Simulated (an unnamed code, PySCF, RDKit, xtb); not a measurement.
# C2H5ClSn: from the formula to a structure

Task: start from the formula C2H5ClSn, draw up candidate structures, narrow them down in stages, and characterise the one that lies lowest at 298.15 K.

Plan: many cheap relaxations first (GFN2-xTB), then density-functional screening, relaxation at B3LYP-D3(BJ)/def2-SVP, vibrations and a final energy. The numbers are computed, not measured.

6 further runs of the same task are left out: 6 set aside as unsound or not needed.

### Step 1. Candidates

A program enumerates the bonding patterns with one Lewis structure each (two rings at most, one unusual centre or charged pair), with their diastereomers. O–O, O–halogen and N–halogen bonds and N–N–N chains are not drawn. That gives 38 candidates.

c021 Cl/C=[CH]\[SnH3]; c039 C[C@H](Cl)[SnH]; c066 [CH3][Sn][CH2]Cl; c072 [CH][SnH2][CH2]Cl (triplet); c073 C[C@H](Cl)[SnH] (triplet); c083 ClC[CH2][SnH]; c088 ClC[C][SnH3]; c107 C[CH2][Sn][Cl]; c157 [CH][CH2][SnH2][Cl]; c164 C[C][SnH2][Cl]; c170 Cl[C][CH2][SnH3] (triplet); c171 C=[CH][SnH2][Cl]; c181 [CH3][Sn][CH2]Cl (triplet); c189 Cl[C@@H]1[CH2][SnH2]1; c205 [CH2]=[Sn@H-]([CH2+])[Cl]; c214 Cl[C][CH2][SnH3]; c255 [CH2]=[SnH][CH2]Cl; c258 [CH][CH2][SnH2][Cl] (triplet); c285 Cl/C=[CH]/[SnH3]; c341 ClC[CH2][SnH] (triplet); c377 [CH3]/[SnH]=[CH]/Cl; c387 [Cl][SnH]1[CH2][CH2]1; c449 [CH+]=[Sn@H-]([CH3])[Cl]; c482 [CH3][SnH2][C]Cl; c489 ClC[C][SnH3] (triplet); c509 C[CH2][Sn][Cl] (triplet); c521 [CH][C@H](Cl)[SnH3] (triplet); c572 [CH3]/[SnH]=[CH]\Cl; c578 [CH3][SnH2][C]Cl (triplet); c632 C[C][SnH2][Cl] (triplet); c748 [CH][C@H](Cl)[SnH3]; c793 ClC[CH]=[SnH2]; c802 C=[C](Cl)[SnH3]; c806 C[C](Cl)=[SnH2]; c815 C/[CH]=[SnH]\[Cl]; c826 [CH][SnH2][CH2]Cl; c956 C/[CH]=[SnH]/[Cl]; c959 [CH2]=[Sn]([CH3])[Cl].

Candidates are built by distance geometry, with a force field where one applies, in up to four conformers (letters a to d). 10 starts with atoms placed at random are added, to find patterns that the rules miss.

### Step 2. Search with GFN2-xTB

All 81 starts are relaxed the same way. One of them, c748a (enumerated, embedded by distance geometry and UFF), in full:

start.xyz

```xyz
9
c748a
C      1.361572     1.197658    -0.827079
C      0.144818     1.014061     0.083932
Cl     0.636725     0.584092     1.710527
Sn    -1.141487    -0.522096    -0.747867
H      1.934067     0.197205    -0.879022
H     -0.402476     1.998369     0.105259
H     -1.687007    -0.039830    -2.360341
H     -0.290996    -1.979661    -0.782359
H     -2.556215    -0.643618     0.276710
```

On the command line:

```bash
$ xtb start.xyz --gfn 2 --opt
```

The program printed (excerpt; [...] marks lines left out):

```text
* xtb version 6.7.1
[...]
          :  # basis functions                  33          :
[...]
          :  # electrons                        24          :
[...]
          :  Hamiltonian                  GFN2-xTB          :
[...]
          :  net charge                          0          :
          :  unpaired electrons                  0          :
[...]
   *** convergence criteria satisfied after 17 iterations ***
[...]
   *** GEOMETRY OPTIMIZATION CONVERGED AFTER 48 ITERATIONS ***
[...]
   *** convergence criteria satisfied after 3 iterations ***
[...]
         ::                     SUMMARY                     ::
         :::::::::::::::::::::::::::::::::::::::::::::::::::::
         :: total energy             -13.411000369709 Eh    ::
         :: gradient norm              0.000158537955 Eh/a0 ::
         :: HOMO-LUMO gap              4.520278146264 eV    ::
         ::.................................................::
         :: SCC energy               -13.525688392210 Eh    ::
         :: -> isotropic ES            0.005010761431 Eh    ::
         :: -> anisotropic ES         -0.001456820268 Eh    ::
         :: -> anisotropic XC          0.005447284107 Eh    ::
         :: -> dispersion             -0.005477267603 Eh    ::
         :: repulsion energy           0.114688022501 Eh    ::
         :: add. restraining           0.000000000000 Eh    ::
         :: total charge               0.000000000000 e     ::
         :::::::::::::::::::::::::::::::::::::::::::::::::::::
[...]
        12        2.0000           -0.4108959             -11.1810 (HOMO)
        13                         -0.2447788              -6.6608 (LUMO)
[...]
          | TOTAL ENERGY              -13.411000369709 Eh   |
          | GRADIENT NORM               0.000158537955 Eh/α |
          | HOMO-LUMO GAP               4.520278146264 eV   |
           -------------------------------------------------
[...]
```

### Step 3. The minima found

81 of the 81 relaxations converged; 20 ended on a minimum already found. 61 distinct structures remain, the lowest 22 here:

| label | start | SMILES after | spin | energy (kcal/mol) | note |
| --- | --- | --- | --- | --- | --- |
| c107b | drawn | C[CH2][Sn][Cl] | singlet | 0.0 |  |
| c815a | drawn | C[CH2][Sn][Cl] | singlet | 0.1 | bonds changed |
| c107a | drawn | C[CH2][Sn][Cl] | singlet | 0.1 |  |
| c387a | drawn and random | [CH2][CH2].[Cl][SnH] ‡ | singlet | 14.7 | fell apart |
| c083b | drawn | [CH2]1[CH2][SnH][Cl]1 ‡ | singlet | 32.8 | bonds changed |
| c039a | drawn and random | C[C@H](Cl)[SnH] | singlet | 40.5 |  |
| c292 | random | [CH2][CH][Sn][Cl].[H][H] ‡ | singlet | 42.7 | fell apart |
| c083a | drawn | ClC[CH2][SnH] | singlet | 42.7 |  |
| c066a | drawn | [CH3][Sn]1[CH2][Cl]1 ‡ | singlet | 45.9 | bonds changed |
| c715 | random | [CH2][CH][Cl][SnH2] ‡ | singlet | 46.1 |  |
| c066b | drawn | [CH3][Sn][CH2]Cl | singlet | 51.1 |  |
| c189a | drawn | [CH2][CH][Cl].[SnH2] ‡ | singlet | 53.8 | fell apart |
| c956a | drawn | [CH3][CH][SnH][Cl] ‡ | singlet | 58.6 |  |
| c157b | drawn | C=[CH][SnH2][Cl] | singlet | 58.6 | bonds changed |
| c157a | drawn | C=[CH][SnH2][Cl] | singlet | 58.6 | bonds changed |
| c777 | random | [CH2][CH][SnH][ClH] ‡ | singlet | 61.7 |  |
| c331 | random | [CH][CH].[Cl][SnH].[H][H] ‡ | singlet | 63.5 | fell apart |
| c509c | drawn | C[CH2][Sn][Cl] | triplet | 65.0 |  |
| c850 | random | [ClH][Sn]1[CH2][CH2]1 ‡ | singlet | 65.0 |  |
| c509b | drawn | C[CH2][Sn][Cl] | triplet | 65.8 |  |
| c959a | drawn | [CH2]=[Sn]([CH3])[Cl] | singlet | 68.5 |  |
| c485 | random | [CH]1[CH][SnH][Cl]1.[H][H] ‡ | singlet | 72.8 | fell apart |

‡ marks the bonded skeleton alone, with all bonds drawn single: no Lewis structure was assigned that passes a check against the bond lengths.

GFN2-xTB has no spin polarisation, so it can't rank spin states and is rough for open shells.

### Step 4. Second filter: single points

A choice of the minima (the low ones first, few conformers of a pattern, up to a cap) and the lowest that fell apart get a single point at r2SCAN-D4/def2-SVP on the tight-binding geometry, and one at HF/STO-3G for comparison. The lowest singlets are also tried as triplets at the same geometry (label ending in t). Within 25 kcal/mol but not screened, among others: c107a. The first, c107b:

input.yaml

```yaml
crystal:
  periodic: [false, false, false]
  atoms:
    - {symbol: C, position_ang: [-0.673274, 0.744323, -2.136325]}
    - {symbol: C, position_ang: [-0.061513, 0.081510, -0.897832]}
    - {symbol: Cl, position_ang: [0.359519, -0.996700, 2.334955]}
    - {symbol: Sn, position_ang: [-1.195089, 0.272877, 1.091989]}
    - {symbol: H, position_ang: [-1.654740, 0.328238, -2.360037]}
    - {symbol: H, position_ang: [-0.038349, 0.587876, -3.008918]}
    - {symbol: H, position_ang: [-0.783518, 1.818573, -1.994104]}
    - {symbol: H, position_ang: [0.949210, 0.483865, -0.746567]}
    - {symbol: H, position_ang: [0.077439, -0.988258, -1.103950]}
basis:
  gaussian:
    orbitals: def2-SVP
scf:
  lower_state_search: "off"
hamiltonian:
  xc: r2scan
  dispersion: d4
magnetization:
  spin_polarized: false
total_charge: 0
```

On the command line:

```bash
$ dft run input.yaml --threads 2 --pin off --max-ram 4350MiB --events-out events.jsonl --progress --plain --runs-dir runs
```

The program printed (excerpt; [...] marks lines left out):

```text
Warning: RAYON_NUM_THREADS=2 ignored (pool sized by the plan → 2); use --threads N
Functional definition: r2SCAN
  name "r2SCAN"
[...]
1092 factors; their error is unknown
[...]
mean field -20505.21010876 eV, -753.5525725665 hartree, gradient 1.2e-6 eV, S^2 0.000000; 0 other end points of the search recorded, 0 dependent functions left out
reference -20505.21011890 eV, -753.5525729391 hartree; 28, 28 occupied and 69, 69 virtual orbitals, 1092 factors
Total energy: -20505.25824297 eV, -753.5543414658 hartree
Checks for a lower state left out: stability, starts, cluster_reference, orbital_swaps, neighbouring_geometries, increment
```

Wall time 1.5 s (2 threads of Arm Neoverse V2, shared host).

Relative energies in kcal/mol, each column from its lowest structure that stays in one piece:

| label | SMILES | spin | GFN2-xTB | HF/STO-3G | r2SCAN-D4/def2-SVP |
| --- | --- | --- | --- | --- | --- |
| c815a | C[CH2][Sn][Cl] | singlet | 0.1 | 0.7 | 0.0 |
| c107b | C[CH2][Sn][Cl] | singlet | 0.0 | 0.0 | 0.4 |
| c387a | [CH2][CH2].[Cl][SnH] ‡ | singlet | 14.7 | 60.8 | 23.4 |
| c815at | C[CH2][Sn][Cl] | triplet | – | – | 37.9 |
| c083b | [CH2]1[CH2][SnH][Cl]1 ‡ | singlet | 32.8 | 62.4 | 44.8 |
| c039a | C[C@H](Cl)[SnH] | singlet | 40.5 | 69.4 | 51.4 |
| c083bt | [CH2]1[CH2][SnH][Cl]1 ‡ | triplet | – | – | 99.9 |

‡ marks the bonded skeleton alone, with all bonds drawn single: no Lewis structure was assigned that passes a check against the bond lengths.

Measured from c815a, GFN2-xTB misplaces c083b by 12 kcal/mol against r2SCAN-D4/def2-SVP, so minima dropped on its energies alone could hide the lowest isomer.

### Step 5. A second chance for lost patterns

Some ordinary bonding patterns rearranged or fell apart under GFN2-xTB. Their starts are relaxed at r2SCAN-D4/def2-SVP instead (label ending in r). The first, c189ar:

input.yaml

```yaml
crystal:
  periodic: [false, false, false]
  atoms:
    - {symbol: C, position_ang: [-0.613021, 0.337136, -1.205883]}
    - {symbol: C, position_ang: [-1.007503, -0.508285, -0.056736]}
    - {symbol: Cl, position_ang: [-1.521398, 1.875947, -1.297594]}
    - {symbol: Sn, position_ang: [0.953328, 0.419735, 0.319184]}
    - {symbol: H, position_ang: [-0.421624, -0.210006, -2.126458]}
    - {symbol: H, position_ang: [-1.817048, -0.098058, 0.585898]}
    - {symbol: H, position_ang: [-0.916145, -1.568512, -0.207964]}
    - {symbol: H, position_ang: [2.379901, -0.351113, -0.368703]}
    - {symbol: H, position_ang: [0.997510, 2.054690, 0.932032]}
basis:
  gaussian:
    orbitals: def2-SVP
hamiltonian:
  xc: r2scan
  dispersion: d4
scf:
  lower_state_search: off
relax:
  f_tol: 0.01
```

On the command line:

```bash
$ dft run input.yaml --threads 2 --pin off --max-ram 4350MiB --events-out events.jsonl --progress --plain --runs-dir runs
```

The program printed (excerpt; [...] marks lines left out):

```text
Warning: RAYON_NUM_THREADS=2 ignored (pool sized by the plan → 2); use --threads N
[...]
Functional definition: r2SCAN
  name "r2SCAN"
[...]
1092 factors; their error is unknown
[...]
mean field -20501.61619626 eV, -753.4204987179 hartree, gradient 2.5e-6 eV, S^2 0.000000; 0 other end points of the search recorded, 0 dependent functions left out
[...]
reference -20501.61620662 eV, -753.4204990986 hartree; 28, 28 occupied and 69, 69 virtual orbitals, 1092 factors
[...]
Atom 5 at    -1.864392    -0.325044     0.566958 Å, force     0.001049    -0.000001     0.002361 eV/Å
Atom 6 at    -0.640839    -1.489182    -0.252732 Å, force    -0.001276    -0.000156    -0.002184 eV/Å
Atom 7 at     2.017861    -0.502869    -0.284406 Å, force    -0.000588    -0.001457     0.000012 eV/Å
Atom 8 at     1.128341     1.860454     0.109608 Å, force     0.000210     0.000542     0.001047 eV/Å
Dipole moment:    -0.289912    -0.239175    -0.138146 e Å
Checks for a lower state left out: stability, starts, cluster_reference, orbital_swaps, neighbouring_geometries, increment
```

Wall time 40 s (2 threads of Arm Neoverse V2, shared host).

Energies at r2SCAN-D4/def2-SVP after that relaxation, from the lowest structure of the screen (which was not relaxed at this level):

| label | SMILES | spin | energy (kcal/mol) |
| --- | --- | --- | --- |
| c189ar | [Cl][CH][CH2][SnH2] ‡ | singlet | 64.9 |

‡ marks the bonded skeleton alone, with all bonds drawn single: no Lewis structure was assigned that passes a check against the bond lengths.

### Step 6. Third filter: density-functional geometries

3 candidates are relaxed at B3LYP-D3(BJ)/def2-SVP (chosen among the lowest in one piece, with other spins of them). The first, c815a:

input.yaml

```yaml
crystal:
  periodic: [false, false, false]
  atoms:
    - {symbol: C, position_ang: [-0.817245, -0.151458, -1.078891]}
    - {symbol: C, position_ang: [-0.248696, -0.188818, 0.339573]}
    - {symbol: Cl, position_ang: [1.378531, 2.679004, -0.890147]}
    - {symbol: Sn, position_ang: [1.674233, 1.006884, 0.751679]}
    - {symbol: H, position_ang: [-1.749394, -0.713390, -1.141922]}
    - {symbol: H, position_ang: [-1.018174, 0.872514, -1.386844]}
    - {symbol: H, position_ang: [-0.114645, -0.585027, -1.788795]}
    - {symbol: H, position_ang: [-0.090857, -1.237652, 0.626235]}
    - {symbol: H, position_ang: [-1.013177, 0.194159, 1.031380]}
basis:
  gaussian: {orbitals: def2-SVP}
magnetization: {spin_polarized: false}
hamiltonian: {xc: {name: B3LYP}, dispersion: d3bj}
scf: {lower_state_search: off}
relax: {f_tol: 0.003}
```

On the command line:

```bash
$ dft run input.yaml --threads 2 --pin off --max-ram 4350MiB --events-out events.jsonl --progress --plain --runs-dir runs
```

The program printed (excerpt; [...] marks lines left out):

```text
Warning: RAYON_NUM_THREADS=2 ignored (pool sized by the plan → 2); use --threads N
[...]
Functional definition: B3LYP
  name "B3LYP"
[...]
1149 factors; integrals over basis functions are off by at most 3.9e-4 eV
[...]
mean field -20507.73985689 eV, -753.6455390953 hartree, gradient 3.6e-6 eV, S^2 0.000000; 0 other end points of the search recorded, 0 dependent functions left out
[...]
Atom 5 at    -0.955330     0.907071    -1.404406 Å, force     0.000085    -0.000057     0.000321 eV/Å
Atom 6 at    -0.112832    -0.593337    -1.808550 Å, force     0.000576    -0.000258     0.000339 eV/Å
Atom 7 at    -0.044344    -1.235284     0.659722 Å, force    -0.000720     0.000095     0.000494 eV/Å
Atom 8 at    -0.973094     0.204686     1.070618 Å, force    -0.000477    -0.000567     0.000874 eV/Å
Dipole moment:     0.023347    -0.417491     0.390312 e Å
Checks for a lower state left out: stability, starts, cluster_reference, orbital_swaps, neighbouring_geometries, increment
```

It took 15 s on 2 threads of Arm Neoverse V2, shared host.

Energy change by step (eV): 0.0000, -0.0453, -0.0845, -0.0860, -0.0863, -0.0864, -0.0864, -0.0864, -0.0864.

After the run. Bond lengths: C1–C2 1.527 Å, C2–Sn4 2.232 Å, Cl3–Sn4 2.425 Å, C1–H5 1.104 Å, C1–H6 1.100 Å, C1–H7 1.103 Å, C2–H8 1.106 Å, C2–H9 1.109 Å. Some angles: C1–C2–Sn4 118.1°, C2–Sn4–Cl3 95.7°, C1–C2–H8 112.0°, C1–C2–H9 110.9°, Sn4–C2–H8 106.1°, Sn4–C2–H9 103.3°, C2–C1–H5 111.8°, C2–C1–H6 111.3°, C2–C1–H7 111.6°, H8–C2–H9 105.4°.

### Step 7. The relaxed candidates

| label | spin | r2SCAN-D4/def2-SVP (kcal/mol) | B3LYP-D3(BJ)/def2-SVP, relaxed (kcal/mol) | time |
| --- | --- | --- | --- | --- |
| c815a | singlet | 0.0 | 0.0 | 15 s |
| c107b | singlet | 0.4 | 0.7 | 10 s |
| c815at | triplet | 37.9 | 38.6 | 56 s |

c815a: Bond lengths: C1–C2 1.527 Å, C2–Sn4 2.232 Å, Cl3–Sn4 2.425 Å, C1–H5 1.104 Å, C1–H6 1.100 Å, C1–H7 1.103 Å, C2–H8 1.106 Å, C2–H9 1.109 Å. Some angles: C1–C2–Sn4 118.1°, C2–Sn4–Cl3 95.7°, C1–C2–H8 112.0°, C1–C2–H9 110.9°, Sn4–C2–H8 106.1°, Sn4–C2–H9 103.3°, C2–C1–H5 111.8°, C2–C1–H6 111.3°, C2–C1–H7 111.6°, H8–C2–H9 105.4°.

c107b: Bond lengths: C1–C2 1.529 Å, C2–Sn4 2.228 Å, Cl3–Sn4 2.421 Å, C1–H5 1.104 Å, C1–H6 1.104 Å, C1–H7 1.104 Å, C2–H8 1.105 Å, C2–H9 1.105 Å. Some angles: C1–C2–Sn4 115.0°, C2–Sn4–Cl3 93.2°, C1–C2–H8 112.0°, C1–C2–H9 112.1°, Sn4–C2–H8 105.7°, Sn4–C2–H9 105.9°, C2–C1–H5 112.0°, C2–C1–H6 112.2°, C2–C1–H7 112.0°, H8–C2–H9 105.4°.

c815at: Bond lengths: C1–C2 1.496 Å, C2–Sn4 2.474 Å, Cl3–Sn4 2.437 Å, C1–H5 1.110 Å, C1–H6 1.100 Å, C1–H7 1.100 Å, C2–H8 1.097 Å, C2–H9 1.097 Å. Some angles: C1–C2–Sn4 107.5°, C2–Sn4–Cl3 96.7°, C1–C2–H8 118.0°, C1–C2–H9 117.2°, Sn4–C2–H8 100.6°, Sn4–C2–H9 95.4°, C2–C1–H5 109.0°, C2–C1–H6 111.6°, C2–C1–H7 112.3°, H8–C2–H9 113.6°.

### Step 8. Are they minima? Harmonic frequencies

The lowest few in one piece go on as finalists. Harmonic vibrations at B3LYP-D3(BJ)/def2-SVP test each finalist and give the zero-point energy and the thermal terms. The first, c815a:

input.yaml

```yaml
crystal:
  periodic: [false, false, false]
  atoms:
    - symbol: C
      position_ang: [-0.801943, -0.133463, -1.081086]
    - symbol: C
      position_ang: [-0.242481, -0.195949, 0.338843]
    - symbol: Cl
      position_ang: [1.281464, 2.630589, -0.933831]
    - symbol: Sn
      position_ang: [1.615842, 0.955498, 0.786968]
    - symbol: H
      position_ang: [-1.766707, -0.663592, -1.166010]
    - symbol: H
      position_ang: [-0.955330, 0.907071, -1.404406]
    - symbol: H
      position_ang: [-0.112832, -0.593337, -1.808550]
    - symbol: H
      position_ang: [-0.044344, -1.235284, 0.659722]
    - symbol: H
      position_ang: [-0.973094, 0.204686, 1.070618]
basis:
  gaussian:
    orbitals: def2-SVP
hamiltonian:
  xc: {name: B3LYP}
  dispersion: d3bj
scf:
  lower_state_search: off
phonons: {}
```

On the command line:

```bash
$ dft run input.yaml --threads 2 --pin off --max-ram 4350MiB --events-out events.jsonl --progress --plain --runs-dir runs
```

The program printed (excerpt; [...] marks lines left out):

```text
Warning: RAYON_NUM_THREADS=2 ignored (pool sized by the plan → 2); use --threads N
Functional definition: B3LYP
  name "B3LYP"
[...]
1150 factors; integrals over basis functions are off by at most 3.9e-4 eV
[...]
mean field -20507.81867978 eV, -753.6484357833 hartree, gradient 2.9e-6 eV, S^2 0.000000; 0 other end points of the search recorded, 0 dependent functions left out
[...]
Atom 7 at    -0.044344    -1.235284     0.659722 Å, force    -0.000711     0.000093     0.000497 eV/Å
Atom 8 at    -0.973094     0.204686     1.070618 Å, force    -0.000500    -0.000581     0.000883 eV/Å
Dipole moment:     0.023346    -0.417494     0.390315 e Å
Vibrations: 18.45 134.69 195.48 258.25 336.78 426.15 569.32 905.99 951.50 1034.53 1189.03 1235.15 1395.73 1423.57 1471.14 1475.52 2987.55 3016.89 3044.99 3085.92 3120.36 cm⁻¹, zero-point energy 1.752950 eV
Checks for a lower state left out: stability, starts, cluster_reference, orbital_swaps, neighbouring_geometries, increment
```

It took 80 s on 2 threads of Arm Neoverse V2, shared host.

### Step 9. Zero-point energy and free-energy terms

At 298.15 K and 1 atm, ideal gas, rigid rotor and harmonic oscillator:

| label | SMILES | spin | point group | lowest mode (cm⁻¹) | zero-point (kcal/mol) | G − E (kcal/mol) |
| --- | --- | --- | --- | --- | --- | --- |
| c815a | C[CH2][Sn][Cl] | singlet | C1 | 18 | 40.4 | 19.0 |
| c107b | C[CH2][Sn][Cl] | singlet | C1 | 35 | 40.3 | 19.5 |
| c815at | C[CH2][Sn][Cl] | triplet | C1 | 53 | 39.8 | 17.8 |

Chiral structures get −RT ln 2 for their mirror image.

### Step 10. Energies at the top level

Each finalist gets a single point at CCSD(T)/def2-SVP + MP2/def2-TZVPP - MP2/def2-SVP.

c815a, CCSD(T)/def2-SVP:

input.yaml

```yaml
crystal:
  periodic: [false, false, false]
  atoms:
    - {symbol: C, position_ang: [-0.801943, -0.133463, -1.081086]}
    - {symbol: C, position_ang: [-0.242481, -0.195949, 0.338843]}
    - {symbol: Cl, position_ang: [1.281464, 2.630589, -0.933831]}
    - {symbol: Sn, position_ang: [1.615842, 0.955498, 0.786968]}
    - {symbol: H, position_ang: [-1.766707, -0.663592, -1.166010]}
    - {symbol: H, position_ang: [-0.955330, 0.907071, -1.404406]}
    - {symbol: H, position_ang: [-0.112832, -0.593337, -1.808550]}
    - {symbol: H, position_ang: [-0.044344, -1.235284, 0.659722]}
    - {symbol: H, position_ang: [-0.973094, 0.204686, 1.070618]}
basis:
  gaussian:
    orbitals: def2-SVP
correlation:
  method: ccsd_t
  frozen_orbitals: {H: 0, Sn: 4, Cl: 5, C: 1}
```

On the command line:

```bash
$ dft run input.yaml --threads 2 --pin off --max-ram 4350MiB --events-out events.jsonl --progress --plain --runs-dir runs
```

The program printed (excerpt; [...] marks lines left out):

```text
Warning: RAYON_NUM_THREADS=2 ignored (pool sized by the plan → 2); use --threads N
Functional definition: HF
  name "HF"
[...]
1057 factors; integrals over basis functions are off by at most 1.4e-3 eV
[...]
mean field -20444.82618290 eV, -751.3335042205 hartree, gradient 6.5e-6 eV, S^2 0.000000; 0 other end points of the search recorded, 0 dependent functions left out
11 core orbitals not correlated: weight in the atoms' cores, before any rotation towards them, 1.000 or more for the frozen orbitals, at most 0.000 for the correlated occupied ones
reference -20444.82618290 eV, -751.3335042205 hartree; 17, 17 occupied and 69, 69 virtual orbitals, 1057 factors
second order -13.92421586 eV of doubles, -0.00000000 eV of singles
cycle   1  -14.84922830 eV  change   -9.3e-1 eV  update   9.2e-2
[...]
cycle   9  -15.33497815 eV  change   -2.4e-6 eV  update   2.9e-5
perturbative correction -0.45341969 eV, -0.0166628661 hartree
Total energy: -20460.61458073 eV, -751.9137171392 hartree
```

Run time: 6.3 s. Hardware: 2 threads of Arm Neoverse V2, shared host.

### Step 11. c815a at MP2/def2-TZVPP

Changes to input.yaml since step 10:

```diff
@@ -1 +1,3 @@
+basis:
+  gaussian: {orbitals: def2-TZVPP}
 crystal:
@@ -12,7 +14,2 @@
     - {symbol: H, position_ang: [-0.973094, 0.204686, 1.070618]}
-basis:
-  gaussian:
-    orbitals: def2-SVP
-correlation:
-  method: ccsd_t
-  frozen_orbitals: {H: 0, Sn: 4, Cl: 5, C: 1}
+correlation: {method: mp2, frozen_orbitals: {H: 0, Sn: 4, Cl: 5, C: 1}}
```

On the command line:

```bash
$ dft run input.yaml --threads 2 --pin off --max-ram 4350MiB --events-out events.jsonl --progress --plain --runs-dir runs
```

The program printed (excerpt; [...] marks lines left out):

```text
Warning: RAYON_NUM_THREADS=2 ignored (pool sized by the plan → 2); use --threads N
Functional definition: HF
  name "HF"
[...]
1481 factors; integrals over basis functions are off by at most 1.1e-3 eV
[...]
mean field -20451.66403322 eV, -751.5847905850 hartree, gradient 9.7e-6 eV, S^2 0.000000; 0 other end points of the search recorded, 0 dependent functions left out
11 core orbitals not correlated: weight in the atoms' cores, before any rotation towards them, 1.000 or more for the frozen orbitals, at most 0.000 for the correlated occupied ones
reference -20451.66403322 eV, -751.5847905850 hartree; 17, 17 occupied and 196, 196 virtual orbitals, 1481 factors
second order -23.16201890 eV of doubles, -0.00000000 eV of singles
Total energy: -20474.82605212 eV, -752.4359790797 hartree
```

Run time: 4.2 s. Hardware: 2 threads of Arm Neoverse V2, shared host.

(Continued in part 2 of 2.)
